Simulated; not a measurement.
# Li + IH (LiHI) radical: an exchange reaction of three atoms

Aim: map the energy of Li + IH (the system Li + HI), spin multiplicity 2 over two coordinates, and find its wells, ridges and stiffness.

The runs use an electronic-structure code; UKS r2SCAN-D4/def2-SVPD.

**1. The part Li radical alone**

input.yaml reads:

```yaml
crystal:
  periodic: [false, false, false]
  atoms:
    - { symbol: Li, position_ang: [0.0, 0.0, 0.0] }
magnetization:
  spin_polarized: true
  initial_magnetization: 1
basis:
  gaussian: { orbitals: def2-SVPD }
hamiltonian:
  xc: r2scan
```

Command:

```console
$ dft run input.yaml --threads 1 --pin off --max-ram 2560MiB --backend cpu --events-out ev --progress --plain --runs-dir out
```

What it wrote:

```text
Warning: RAYON_NUM_THREADS=1 ignored (pool sized by the plan → 1); use --threads N
Engine: dft, aarch64-unknown-linux-gnu
Functional definition: r2SCAN
  parameter k0 = 0.174
  parameter k1 = 0.065
  parameter a1 = 4.9479
  exchange = r2scan_x(k0 = k0, k1 = k1, a1 = a1)
  correlation = r2scan_c
50 factors; integrals over basis functions are off by at most 2.4e-5 eV
mean field evaluation 1: about -203.3119 eV, gradient 2.4e-1 eV
mean field evaluation 2: about -203.3128 eV, gradient 2.3e-1 eV
mean field evaluation 4: about -203.3141 eV, gradient 3.1e-2 eV
mean field evaluation 8: about -203.3141 eV, gradient 6.4e-5 eV
mean field -203.31413762 eV, -7.4716567462 hartree, gradient 6.4e-5 eV, S^2 0.750000; 0 other end points of the search recorded, 0 dependent functions left out
reference -203.31417184 eV, -7.4716580039 hartree; 2, 1 occupied and 10, 11 virtual orbitals, 50 factors
Total energy: -203.31417184 eV, -7.4716580039 hartree
```

Run time: 0.65 s. Hardware: 1 thread of Arm Neoverse V1, shared host; peak memory 0.079 GiB.

**2. The part HI alone**

input.yaml reads:

```yaml
crystal:
  periodic: [false, false, false]
  atoms:
    - { symbol: I, position_ang: [0.0, 0.0, 0.0] }
    - { symbol: H, position_ang: [1.7, 0.0, 0.0] }
basis:
  gaussian: { orbitals: def2-SVPD }
hamiltonian:
  xc: r2scan
  dispersion: d4
output:
  forces: true
relax:
  f_tol: 0.003
  max_steps: 120
```

Command:

```console
$ dft run input.yaml --threads 1 --pin off --max-ram 2560MiB --backend cpu --events-out ev --progress --plain --runs-dir out
```

What it wrote (excerpt; [...] marks lines left out):

```text
Warning: RAYON_NUM_THREADS=1 ignored (pool sized by the plan → 1); use --threads N
[...]
[... 1 set-up line as earlier in the session ...]
[...]
445 factors; their error is unknown
[...]
mean field -8120.11932905 eV, -298.4088813282 hartree, gradient 1.1e-5 eV, S^2 0.000000; 0 other end points of the search recorded, 0 dependent functions left out
[...]
reference -8120.11934617 eV, -298.4088819573 hartree; 13, 13 occupied and 30, 30 virtual orbitals, 445 factors
relax step   1: F+E_penalty+E_count = -8120.12114207 eV  Δ(F+E_penalty+E_count) = +0.000e0 eV  max|allowed force component| = 1.334e0 eV/Å  Δτ_max = 0.0000 Å  (22 SCF iters, accepted)
[...]
relax step   4: F+E_penalty+E_count = -8120.17848268 eV  Δ(F+E_penalty+E_count) = -3.396e-4 eV  max|allowed force component| = 6.368e-3 eV/Å  Δτ_max = 0.0031 Å  (26 SCF iters, accepted)
[...]
relax step   5: F+E_penalty+E_count = -8120.17848371 eV  Δ(F+E_penalty+E_count) = -1.025e-6 eV  max|allowed force component| = 3.513e-6 eV/Å  Δτ_max = 0.0002 Å  (16 SCF iters, accepted)
445 factors; their error is unknown
mean field -8120.17667510 eV, -298.4109887565 hartree, gradient 9.3e-6 eV, S^2 0.000000; 1 other end points of the search recorded, 0 dependent functions left out
[...]
reference -8120.17669223 eV, -298.4109893859 hartree; 13, 13 occupied and 30, 30 virtual orbitals, 445 factors
Total energy: -8120.17850083 eV, -298.4110558510 hartree
Atom 0 at     0.040425     0.000000    -0.000000 Å, force    -0.000003     0.000000     0.000000 eV/Å
Atom 1 at     1.659575    -0.000000     0.000000 Å, force     0.000003    -0.000000    -0.000000 eV/Å
Dipole moment:     0.100983     0.000000    -0.000000 e Å
```

Wall time 6.1 s (1 thread of Arm Neoverse V1, shared host); peak memory 0.096 GiB.

Relaxation path:

```csv
step,energy from step 1 (eV),largest force component (eV/Å)
1,0.0000,1.3340
2,-0.0156,1.4150
3,-0.0570,0.1172
4,-0.0573,0.0064
5,-0.0573,0.0000
```

The bond:

```csv
bond,before (Å),after (Å),change (Å)
I1–H2,1.700,1.619,-0.081
```

**3. Plan of the scan**

The axes are (1) distance Li1–I2: 9 values from 2.136 to 4.136 Å; (2) distance I2–H3: 9 values from 1.360 to 3.360 Å.

Nothing else is relaxed (the angle Li1–I2–H3 is fixed at 90 degrees). Energies count from Li far from the relaxed IH (each part in its own basis).

Below, 3 of the grid's runs; all are launched alike.

**4. Point distance Li1–I2 = 2.695 Å, distance I2–H3 = 2.736 Å**

input.yaml reads:

```yaml
crystal:
  periodic: [false, false, false]
  atoms:
    - { symbol: Li, position_ang: [-2.695, 0.0, 0.0] }
    - { symbol: I, position_ang: [0.0, 0.0, 0.0] }
    - { symbol: H, position_ang: [0.0, 2.736, 0.0] }
magnetization:
  spin_polarized: true
  initial_magnetization: 1
basis:
  gaussian: { orbitals: def2-SVPD }
hamiltonian:
  xc: r2scan
  dispersion: d4
output:
  forces: true
```

Command:

```console
$ dft run input.yaml --threads 1 --pin off --max-ram 2560MiB --backend cpu --events-out ev --progress --plain --runs-dir out
```

What it wrote (excerpt; [...] marks lines left out):

```text
Warning: RAYON_NUM_THREADS=1 ignored (pool sized by the plan → 1); use --threads N
[...]
[... 1 set-up line as earlier in the session ...]
[...]
594 factors; their error is unknown
[...]
mean field -8323.93986560 eV, -305.8991478919 hartree, gradient 2.0e-5 eV, S^2 0.755661; 0 other end points of the search recorded, 0 dependent functions left out
[...]
reference -8323.93990612 eV, -305.8991493810 hartree; 15, 14 occupied and 40, 41 virtual orbitals, 594 factors
Total energy: -8323.94750559 eV, -305.8994286563 hartree
Atom 0 at    -2.695000     0.000000     0.000000 Å, force     0.954501     0.039107    -0.000000 eV/Å
Atom 1 at     0.000000     0.000000     0.000000 Å, force    -0.915979     0.035188     0.000000 eV/Å
Atom 2 at     0.000000     2.736000     0.000000 Å, force    -0.038521    -0.074295     0.000000 eV/Å
Dipole moment:    -1.812963    -0.244039    -0.000000 e Å
```

It took 3.8 s on 1 thread of Arm Neoverse V1, shared host; peak memory 0.15 GiB.

Energy on the map's scale: −44 kJ/mol.

**5. Grid point distance Li1–I2 = 2.948 Å, distance I2–H3 = 1.360 Å**

input.yaml reads:

```yaml
crystal:
  periodic: [false, false, false]
  atoms:
    - { symbol: Li, position_ang: [-2.948, 0.0, 0.0] }
    - { symbol: I, position_ang: [0.0, 0.0, 0.0] }
    - { symbol: H, position_ang: [0.0, 1.36, 0.0] }
magnetization:
  spin_polarized: true
  initial_magnetization: 1
basis:
  gaussian: { orbitals: def2-SVPD }
hamiltonian:
  xc: r2scan
  dispersion: d4
output:
  forces: true
```

Command:

```console
$ dft run input.yaml --threads 1 --pin off --max-ram 2560MiB --backend cpu --events-out ev --progress --plain --runs-dir out
```

What it wrote (excerpt; [...] marks lines left out):

```text
Warning: RAYON_NUM_THREADS=1 ignored (pool sized by the plan → 1); use --threads N
[...]
[... 1 set-up line as earlier in the session ...]
[...]
594 factors; their error is unknown
[...]
mean field -8322.45760161 eV, -305.8446756948 hartree, gradient 8.9e-5 eV, S^2 0.750236; 1 other end points of the search recorded, 0 dependent functions left out
[...]
reference -8322.45764834 eV, -305.8446774122 hartree; 15, 14 occupied and 40, 41 virtual orbitals, 594 factors
Total energy: -8322.46363914 eV, -305.8448975699 hartree
Atom 0 at    -2.948000     0.000000     0.000000 Å, force    -0.202625    -0.000849    -0.000000 eV/Å
Atom 1 at     0.000000     0.000000     0.000000 Å, force     0.200783    -9.561317     0.000000 eV/Å
Atom 2 at     0.000000     1.360000     0.000000 Å, force     0.001841     9.562166    -0.000000 eV/Å
Dipole moment:     0.719885     0.020776     0.000000 e Å
```

Wall time 5.7 s (1 thread of Arm Neoverse V1, shared host); peak memory 0.15 GiB.

Energy on the map's scale: 99 kJ/mol.

**6. Point distance Li1–I2 = 2.466 Å, distance I2–H3 = 2.736 Å**

input.yaml reads:

```yaml
crystal:
  periodic: [false, false, false]
  atoms:
    - { symbol: Li, position_ang: [-2.466, 0.0, 0.0] }
    - { symbol: I, position_ang: [0.0, 0.0, 0.0] }
    - { symbol: H, position_ang: [0.0, 2.736, 0.0] }
magnetization:
  spin_polarized: true
  initial_magnetization: 1
basis:
  gaussian: { orbitals: def2-SVPD }
hamiltonian:
  xc: r2scan
  dispersion: d4
output:
  forces: true
```

Command:

```console
$ dft run input.yaml --threads 1 --pin off --max-ram 2560MiB --backend cpu --events-out ev --progress --plain --runs-dir out
```

What it wrote (excerpt; [...] marks lines left out):

```text
Warning: RAYON_NUM_THREADS=1 ignored (pool sized by the plan → 1); use --threads N
[...]
[... 1 set-up line as earlier in the session ...]
[...]
594 factors; their error is unknown
[...]
mean field -8324.08707981 eV, -305.9045579142 hartree, gradient 1.6e-5 eV, S^2 0.755317; 0 other end points of the search recorded, 0 dependent functions left out
[...]
reference -8324.08711936 eV, -305.9045593675 hartree; 15, 14 occupied and 40, 41 virtual orbitals, 594 factors
Total energy: -8324.09470007 eV, -305.9048379536 hartree
Atom 0 at    -2.466000     0.000000     0.000000 Å, force     0.225893     0.040989    -0.000000 eV/Å
Atom 1 at     0.000000     0.000000     0.000000 Å, force    -0.188949     0.021497    -0.000000 eV/Å
Atom 2 at     0.000000     2.736000     0.000000 Å, force    -0.036944    -0.062485     0.000000 eV/Å
Dipole moment:    -1.606995    -0.230784    -0.000000 e Å
```

Run time: 3.9 s. Hardware: 1 thread of Arm Neoverse V1, shared host; peak memory 0.15 GiB.

Energy on the map's scale: −58 kJ/mol.

**7. The map**

81 points were computed. Energies in kJ/mol, from Li far from the relaxed IH (each part in its own basis):

```csv
"distance I2–H3 (Å) ↓, distance Li1–I2 (Å) →",2.136,2.270,2.466,2.695,2.948,3.222,3.512,3.817,4.136
3.360,−22,−45,−52,−37,−9,26,62,97,130
3.041,−25,−49,−55,−41,−13,21,57,92,125
2.736,−27,−51,−58,−44,−16,18,53,88,121
2.446,−26,−50,−58,−44,−17,17,52,87,112
2.172,−17,−41,−49,−36,−9,23,49,70,86
1.919,8,−18,−27,−20,−3,14,27,37,43
1.690,45,14,−5,−9,−5,−2,−1,−1,−1
1.494,105,69,41,26,19,16,14,14,14
1.360,197,157,125,107,99,96,94,93,93
```

On the same grid, largest force on an atom (eV/Å):

```csv
"distance I2–H3 (Å) ↓, distance Li1–I2 (Å) →",2.136,2.270,2.466,2.695,2.948,3.222,3.512,3.817,4.136
3.360,2.7,1.1,0.3,1.0,1.3,1.3,1.3,1.1,1.0
3.041,2.7,1.1,0.2,1.0,1.3,1.3,1.2,1.1,1.0
2.736,2.7,1.1,0.2,1.0,1.2,1.3,1.2,1.1,1.0
2.446,2.8,1.2,0.2,0.9,1.2,1.3,1.2,1.1,1.0
2.172,2.8,1.3,0.6,1.1,1.3,1.1,1.0,1.2,1.4
1.919,3.0,1.7,1.0,0.8,0.8,0.9,1.3,1.7,2.1
1.690,3.6,2.3,1.4,0.8,0.3,0.5,1.0,1.1,1.2
1.494,6.0,5.0,4.1,3.6,3.4,3.4,3.3,3.3,3.3
1.360,10.7,10.1,9.7,9.6,9.6,9.5,9.5,9.5,9.5
```

The ⟨S²⟩ (ħ²) at each point:

```tsv
distance I2–H3 (Å) ↓, distance Li1–I2 (Å) →	2.136	2.270	2.466	2.695	2.948	3.222	3.512	3.817	4.136
3.360	0.752	0.752	0.752	0.752	0.752	0.753	0.753	0.753	0.754
3.041	0.753	0.753	0.753	0.754	0.754	0.754	0.755	0.755	0.756
2.736	0.755	0.755	0.755	0.756	0.756	0.756	0.757	0.758	0.759
2.446	0.757	0.757	0.757	0.757	0.758	0.758	0.759	0.762	0.808
2.172	0.758	0.759	0.759	0.759	0.760	0.769	0.775	0.778	0.778
1.919	0.760	0.760	0.761	0.761	0.761	0.759	0.757	0.755	0.753
1.690	0.755	0.755	0.754	0.753	0.752	0.751	0.750	0.750	0.750
1.494	0.751	0.751	0.750	0.750	0.750	0.750	0.750	0.750	0.750
1.360	0.750	0.750	0.750	0.750	0.750	0.750	0.750	0.750	0.750
```


**8. What came out**

| quantity | value |
| --- | --- |
| lowest point | distance Li1–I2 = 2.466 Å, distance I2–H3 = 2.736 Å, −58 kJ/mol |
| highest computed point | distance Li1–I2 = 2.136 Å, distance I2–H3 = 1.360 Å, 255 kJ/mol above the lowest |
| largest force on an atom (eV/Å) | 0.2 at distance Li1–I2 = 2.466 Å, distance I2–H3 = 2.736 Å to 10.7 at distance Li1–I2 = 2.136 Å, distance I2–H3 = 1.360 Å; 0.2 at the lowest point |
| ⟨S²⟩ (ħ²) | 0.750 at distance Li1–I2 = 2.270 Å, distance I2–H3 = 1.360 Å to 0.808 at distance Li1–I2 = 4.136 Å, distance I2–H3 = 2.446 Å; 0.755 at the lowest point |
| time for the whole task | 9.9 min on 1 thread, shared host |

What this shows: The lowest computed point is at distance Li1–I2 = 2.466 Å, distance I2–H3 = 2.736 Å, −58 kJ/mol from Li far from the relaxed IH (each part in its own basis). The highest computed point, distance Li1–I2 = 2.136 Å, distance I2–H3 = 1.360 Å, lies 255 kJ/mol above the lowest. Two valleys reach the map's edge, at distance Li1–I2 = 2.466 Å, distance I2–H3 = 3.360 Å and at distance Li1–I2 = 4.136 Å, distance I2–H3 = 1.690 Å. Round the minimum the two coordinates are nearly uncoupled.
